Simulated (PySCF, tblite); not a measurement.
**C4H12SSeSi2: geometry, infrared bands and NMR shifts**

Aim: predict the infrared bands and NMR shifts of C4H12SSeSi2 (`C[C@@H]1C[C@@H](S[SiH3])[Se][SiH2]1`).

The runs use tblite 0.8.0 and PySCF 2.14.0, with density-fitted response routines of our own; the level of theory stands in each step. All values are computed, except where a source is named. Atoms count from 0, in the outputs and in this text.

### Step 1. The starting structure

20 atoms, charge 0, multiplicity 1; geometry from: force field or distance geometry start.

Bonds of the start (Å): C0–C1 1.52, C1–C2 1.56, C2–C3 1.54, C3–S4 1.83, S4–Si5 2.15, C3–Se6 1.96, Se6–Si7 2.25, Si7–C1 1.86, C0–H8 1.11, C0–H9 1.12, C0–H10 1.12, C1–H11 1.11, C2–H12 1.13, C2–H13 1.11, C3–H14 1.12, Si5–H15 1.47, Si5–H16 1.47, Si5–H17 1.48, Si7–H18 1.47, Si7–H19 1.47.

### Step 2. Geometry optimisation with GFN2-xTB

What the job is given:

```
{"job": {"kind": "relax", "xc": "GFN2-xTB", "basis": "xTB"}, "charge": 0, "multiplicity": 1}
C     -2.800200    -0.830600    -0.014400
C     -1.409900    -0.389400    -0.445500
C     -0.382600    -0.559000     0.709700
C      0.942900     0.146200     0.377400
S      1.823500    -0.756100    -0.942400
Si     3.771900     0.051800    -0.519700
Se     0.647600     2.010100    -0.139000
Si    -1.367200     1.400300    -0.936500
H     -2.794000    -1.900800     0.286100
H     -3.174900    -0.221800     0.848600
H     -3.518700    -0.711600    -0.864100
H     -1.088200    -1.009700    -1.304000
H     -0.807800    -0.106800     1.649200
H     -0.212100    -1.636300     0.900600
H      1.558100     0.133800     1.311400
H      3.760800     1.513900    -0.675600
H      4.761400    -0.529600    -1.436900
H      4.150800    -0.283700     0.865800
H     -1.439600     1.532900    -2.397300
H     -2.426800     2.157100    -0.252900
```

Launch:

```
$ OMP_NUM_THREADS=1 python probes_run.py task.json out
```

One launch serves the whole session: the jobs run in the order shown.

Standard output:

```text
step      E/eV     max force
  0    -669.78244    1.347
  1    -669.89925    0.670
  2    -669.94384    0.365
  3    -669.95733    0.284
  4    -669.97200    0.289
  5    -669.98027    0.274
  6    -669.98812    0.204
  7    -669.99300    0.188
  8    -669.99578    0.089
  9    -669.99748    0.096
 10    -669.99913    0.097
 11    -670.00077    0.124
 12    -670.00229    0.099
 13    -670.00363    0.139
 14    -670.00490    0.130
 15    -670.00607    0.078
 16    -670.00706    0.078
 17    -670.00790    0.063
 18    -670.00868    0.074
 19    -670.00945    0.077
 20    -670.01023    0.074
 21    -670.01102    0.098
 22    -670.01183    0.090
 23    -670.01263    0.072
 24    -670.01334    0.074
 25    -670.01396    0.067
 26    -670.01459    0.094
 27    -670.01530    0.094
 28    -670.01598    0.074
 29    -670.01652    0.056
 30    -670.01693    0.051
 31    -670.01732    0.057
 32    -670.01775    0.062
 33    -670.01817    0.066
 34    -670.01852    0.053
 35    -670.01884    0.064
 36    -670.01921    0.062
 37    -670.01968    0.071
 38    -670.02020    0.080
 39    -670.02068    0.058
 40    -670.02105    0.051
 41    -670.02135    0.034
 42    -670.02161    0.036
 43    -670.02183    0.031
 44    -670.02201    0.030
 45    -670.02216    0.028
 46    -670.02230    0.029
 47    -670.02241    0.024
 48    -670.02252    0.026
 49    -670.02262    0.031
 50    -670.02272    0.027
 51    -670.02279    0.016
 52    -670.02283    0.013
 53    -670.02287    0.013
 54    -670.02292    0.020
 55    -670.02298    0.023
 56    -670.02306    0.020
 57    -670.02312    0.021
 58    -670.02315    0.015
 59    -670.02318    0.013
 60    -670.02322    0.014
 61    -670.02325    0.012
 62    -670.02328    0.011
 63    -670.02330    0.012
 64    -670.02334    0.016
 65    -670.02340    0.022
 66    -670.02346    0.022
 67    -670.02352    0.013
 68    -670.02356    0.014
 69    -670.02359    0.018
 70    -670.02364    0.023
 71    -670.02369    0.022
 72    -670.02375    0.019
 73    -670.02379    0.015
 74    -670.02383    0.012
 75    -670.02386    0.012
 76    -670.02389    0.016
 77    -670.02392    0.012
 78    -670.02394    0.013
 79    -670.02396    0.012
 80    -670.02399    0.013
 81    -670.02401    0.009
```

Step by step: (not every step is listed)

```csv
step,energy from step 0 (eV),largest force (eV/Å)
0,0.0000,1.3470
1,-0.1168,0.6701
2,-0.1614,0.3651
3,-0.1749,0.2843
4,-0.1896,0.2887
5,-0.1978,0.2739
6,-0.2057,0.2045
7,-0.2106,0.1876
8,-0.2133,0.0888
14,-0.2225,0.1303
20,-0.2278,0.0745
26,-0.2322,0.0938
32,-0.2353,0.0618
38,-0.2378,0.0797
44,-0.2396,0.0305
50,-0.2403,0.0269
56,-0.2406,0.0202
62,-0.2408,0.0112
68,-0.2411,0.0139
74,-0.2414,0.0124
76,-0.2415,0.0158
77,-0.2415,0.0122
78,-0.2415,0.0132
79,-0.2415,0.0118
80,-0.2416,0.0130
81,-0.2416,0.0094
```

Close pairs (by a distance rule), those that changed most:

```csv
bond,before (Å),after (Å),change (Å)
C1–Si7,1.856,1.914,+0.057
C3–Se6,1.957,2.005,+0.049
C0–H9,1.121,1.088,-0.032
C0–H10,1.119,1.087,-0.032
C2–H12,1.126,1.095,-0.031
C1–C2,1.555,1.526,-0.029
C3–H14,1.118,1.091,-0.027
Se6–Si7,2.251,2.276,+0.025
```

The final coordinates are the input of the step that follows.

### Step 3. Vibrational analysis with GFN2-xTB

What the job is given:

```
{"job": {"kind": "ir", "xc": "GFN2-xTB", "basis": "xTB"}, "charge": 0, "multiplicity": 1}
C     -2.758115    -0.909601    -0.075294
C     -1.370226    -0.379482    -0.408448
C     -0.420624    -0.507356     0.779649
C      0.916112     0.148211     0.494007
S      1.796634    -0.744525    -0.830297
Si     3.776167     0.042030    -0.580757
Se     0.590125     2.075113     0.044017
Si    -1.367480     1.458531    -0.940729
H     -2.706365    -1.955855     0.222902
H     -3.203895    -0.344291     0.740726
H     -3.412331    -0.833917    -0.940376
H     -0.957115    -0.978002    -1.226367
H     -0.860726    -0.029086     1.661263
H     -0.246400    -1.560733     1.016028
H      1.560160     0.150838     1.375181
H      3.722357     1.481184    -0.792090
H      4.519049    -0.685512    -1.592152
H      4.175889    -0.289615     0.784004
H     -1.311909     1.645149    -2.388420
H     -2.446456     2.227596    -0.322242
```

Standard output:

```text
mode    cm-1     km/mol
  1      37.3      3.66
  2      50.4      3.65
  3      83.1      2.05
  4      95.3      0.27
  5     128.8      1.20
  6     201.3      2.27
  7     225.3      0.14
  8     244.2      1.04
  9     257.1      0.79
 10     291.6      0.78
 11     342.7      1.56
 12     395.9     47.94
 13     463.0     13.07
 14     491.6     46.18
 15     517.9     17.45
 16     518.9     40.77
 17     540.3     42.60
 18     561.0     27.43
 19     588.2     24.51
 20     631.4    203.65
 21     663.1     54.20
 22     675.3    103.12
 23     732.9    150.21
 24     756.8    489.45
 25     766.5    235.29
 26     776.8    222.28
 27     922.0      8.82
 28     940.8      2.60
 29    1022.1      5.50
 30    1045.2      7.27
 31    1100.5     21.74
 32    1119.2     18.15
 33    1124.5      7.81
 34    1160.5     47.19
 35    1208.3      6.46
 36    1272.2      0.50
 37    1278.1      1.14
 38    1328.7      6.58
 39    1419.0      1.34
 40    1469.1      6.04
 41    1503.2      1.50
 42    1507.4      5.61
 43    2264.1    289.06
 44    2277.2    197.39
 45    2289.1    235.19
 46    2331.8    135.00
 47    2381.8    221.57
 48    2932.5     12.91
 49    2937.2     13.07
 50    2942.4     52.44
 51    2957.5     23.55
 52    3014.0     34.81
 53    3025.7     31.50
 54    3039.4     21.94
```

Which atoms move in the most intense modes:

```csv
cm⁻¹,km/mol,atoms
631,203.7,"H19 47 %, H18 22 %, C1 12 %"
757,489.4,"H19 40 %, H18 39 %"
766,235.3,"H16 30 %, H17 26 %, H15 20 %"
777,222.3,"H17 47 %, H15 47 %"
2264,289.1,H19 95 %
2277,197.4,H18 96 %
2289,235.2,H17 95 %
2382,221.6,H16 96 %
```

### Step 4. Nuclear shieldings: PBE0/pcSseg-1

Same as in step 3 but for these lines:

```diff
@@ -1,2 +1,2 @@
-{"job": {"kind": "ir", "xc": "GFN2-xTB", "basis": "xTB"}, "charge": 0, "multiplicity": 1}
+{"job": {"kind": "nmr", "xc": "PBE0", "basis": "pcSseg-1"}, "charge": 0, "multiplicity": 1}
 C     -2.758115    -0.909601    -0.075294
```

With the program's defaults for keys left out, this is: GIAO PBE0/pcSseg-1 NMR shielding, non-relativistic, gas phase.

Standard output:

```text
coarse grid: 76856 points
cycle   1  E = -3537.1947487720  dE = -2.984e-01  |g| = 7.371e-01  |ddm| = 4.262e+00
cycle   2  E = -3537.1916172163  dE =  3.132e-03  |g| = 5.324e-01  |ddm| = 8.887e-01
cycle   3  E = -3537.2367693457  dE = -4.515e-02  |g| = 1.661e-01  |ddm| = 6.170e-01
cycle   4  E = -3537.2436242008  dE = -6.855e-03  |g| = 3.565e-02  |ddm| = 2.143e-01
cycle   5  E = -3537.2439216715  dE = -2.975e-04  |g| = 9.917e-03  |ddm| = 5.148e-02
cycle   6  E = -3537.2439469837  dE = -2.531e-05  |g| = 2.620e-03  |ddm| = 1.303e-02
cycle   7  E = -3537.2439484817  dE = -1.498e-06  |g| = 1.357e-03  |ddm| = 4.095e-03
final grid: 157968 points
cycle   8  E = -3537.2440114434  dE =  6.657e-07  |g| = 2.187e-03  |ddm| = 3.926e-03
cycle   9  E = -3537.2440091400  dE =  2.303e-06  |g| = 3.701e-03  |ddm| = 5.996e-03
cycle  10  E = -3537.2440126177  dE = -3.478e-06  |g| = 2.230e-04  |ddm| = 3.845e-03
cycle  11  E = -3537.2440126309  dE = -1.324e-08  |g| = 1.625e-05  |ddm| = 2.519e-04
cycle  12  E = -3537.2440126310  dE = -7.003e-11  |g| = 5.404e-06  |ddm| = 2.631e-05
converged SCF energy = -3537.2440126310

GIAO shielding tensors (ppm)
atom      isotropic    diamagn.    paramagn.     s11        s22        s33       span
  0 C      169.138     242.930     -73.792    157.524    163.152    186.737     29.214
  1 C      160.394     252.376     -91.983    134.113    170.501    176.568     42.455
  2 C      133.313     248.507    -115.194    111.596    129.757    158.587     46.991
  3 C      116.906     252.349    -135.443     85.375    123.468    141.875     56.500
  4 S      562.460    1059.806    -497.346    300.348    537.685    849.348    549.000
  5 Si     403.758     880.922    -477.164    360.332    394.876    456.067     95.735
  6 Se    1705.886    3003.363   -1297.477    976.641   1524.527   2616.490   1639.850
  7 Si     361.921     880.236    -518.315    315.258    357.009    413.495     98.237
  8 H       30.106      28.146       1.960     24.539     27.813     37.965     13.426
  9 H       30.574      28.680       1.894     25.900     28.760     37.061     11.162
 10 H       30.107      27.206       2.902     24.785     27.615     37.923     13.138
 11 H       29.217      32.690      -3.473     23.441     30.698     33.512     10.071
 12 H       29.659      32.978      -3.318     25.233     28.221     35.524     10.291
 13 H       29.343      32.526      -3.184     24.224     28.339     35.465     11.240
 14 H       27.050      34.535      -7.485     22.613     26.125     32.411      9.799
 15 H       26.809      29.941      -3.133     22.277     27.177     30.972      8.694
 16 H       27.221      28.975      -1.754     23.233     24.615     33.816     10.583
 17 H       27.120      29.615      -2.496     22.954     25.017     33.387     10.433
 18 H       26.661      28.784      -2.123     22.593     24.192     33.197     10.603
 19 H       26.925      29.162      -2.236     22.733     24.510     33.532     10.800
```

It took 56 s on 1 thread of Intel Xeon 6975P-C, shared host; peak memory 1.1 GiB.

The references, computed at this level on geometries of the same kind, shield at (ppm): ¹H TMS 31.72, ¹³C TMS 186.9, ²⁹Si TMS 349.2, ⁷⁷Se Me2Se 1758, ³³S CS2 504. Their shielding less the atom's gives the shift. The references are single molecules in the gas phase. Atoms listed in one row are averaged.

```csv
atoms,environment,σ (ppm),δ (ppm)
C3,sp3 CH bonded to S and Se,116.9,70.0
C2,sp3 CH2 in a ring,133.3,53.6
C1,sp3 CH bonded to Si,160.4,26.5
C0,methyl carbon,169.1,17.8
H18,"hydrogen on a silicon bonded to C, Se, in a 5-membered ring",26.66,5.06
H19,"hydrogen on a silicon bonded to C, Se, in a 5-membered ring",26.93,4.79
H14,hydrogen on an sp3 CH bonded to S and Se,27.05,4.67
"H15, H16, H17",hydrogen on a silicon bonded to S,27.05,4.67
H11,hydrogen on an sp3 CH bonded to Si,29.22,2.50
H13,hydrogen on an sp3 CH2 in a ring,29.34,2.37
H12,hydrogen on an sp3 CH2 in a ring,29.66,2.06
"H8, H9, H10",hydrogen on a methyl carbon,30.26,1.45
S4,"sulfur bonded to C, Si",562,-59
Si7,"silicon bonded to C, Se, 2 H, in a 5-membered ring",361.9,-12.8
Si5,"silicon bonded to S, 3 H",403.8,-54.6
Se6,"selenium bonded to C, Si, in a 5-membered ring",1706,52
```

Charges from the same density, by scheme (e):

```csv
atoms,Mulliken,IAO,Hirshfeld,ESP fit
C0,-0.20,-0.41,-0.12,-0.54
C1,-0.60,-0.36,-0.11,-0.01
C2,-0.09,-0.25,-0.08,-0.29
C3,-0.45,-0.28,-0.04,-0.60
S4,-0.21,-0.18,-0.09,-0.23
Si5,0.48,0.55,0.29,0.40
Se6,-0.30,-0.15,-0.07,-0.15
Si7,0.69,0.62,0.29,0.43
```

Mayer bond orders: C0–C1 1.05, C1–C2 0.99, C2–C3 1.00, C3–S4 0.99, S4–Si5 0.93, C3–Se6 0.97, Se6–Si7 0.94, Si7–C1 0.88.

Ring of atoms C1, C2, C3, Se6, Si7: NICS(0) -6.4, NICS(1) -3.8, NICS(1)zz -2.0 ppm (means of both faces).

### Step 5. Summary of results

```
                                                              quantity                                               value
                             strongest single infrared mode (GFN2-xTB)                                757 cm⁻¹, 489 km/mol
                                          zero-point energy (GFN2-xTB)                                       89.8 kcal/mol
                                ¹³C shifts against TMS (PBE0/pcSseg-1)                          70.0, 53.6, 26.5, 17.8 ppm
¹H shifts against TMS (PBE0/pcSseg-1, means over atoms taken as alike)  5.06, 4.79, 4.67, 4.67, 2.50, 2.37, 2.06, 1.45 ppm
                                ³³S shifts against CS2 (PBE0/pcSseg-1)                                             -59 ppm
                               ²⁹Si shifts against TMS (PBE0/pcSseg-1)                                    -12.8, -54.6 ppm
                             ⁷⁷Se shifts against Me2Se (PBE0/pcSseg-1)                                              52 ppm
```

The optimisation took 81 steps and gained 0.242 eV; among the close pairs (by a distance rule), C1–Si7 changed most, from 1.856 to 1.914 Å. No mode is imaginary among the 54: a minimum at this level. The strongest single mode, at 757 cm⁻¹, moves mainly H19 and H18. Unscaled tight-binding wavenumbers are off by several per cent, some by more. Its intensities can rank the bands wrongly. At PBE0/pcSseg-1: Shielding is most anisotropic at Se6 (span 1640 ppm, paramagnetic term -1297 ppm). Spin-orbit coupling is left out, which matters for shieldings and couplings at and beside the heavy atoms.
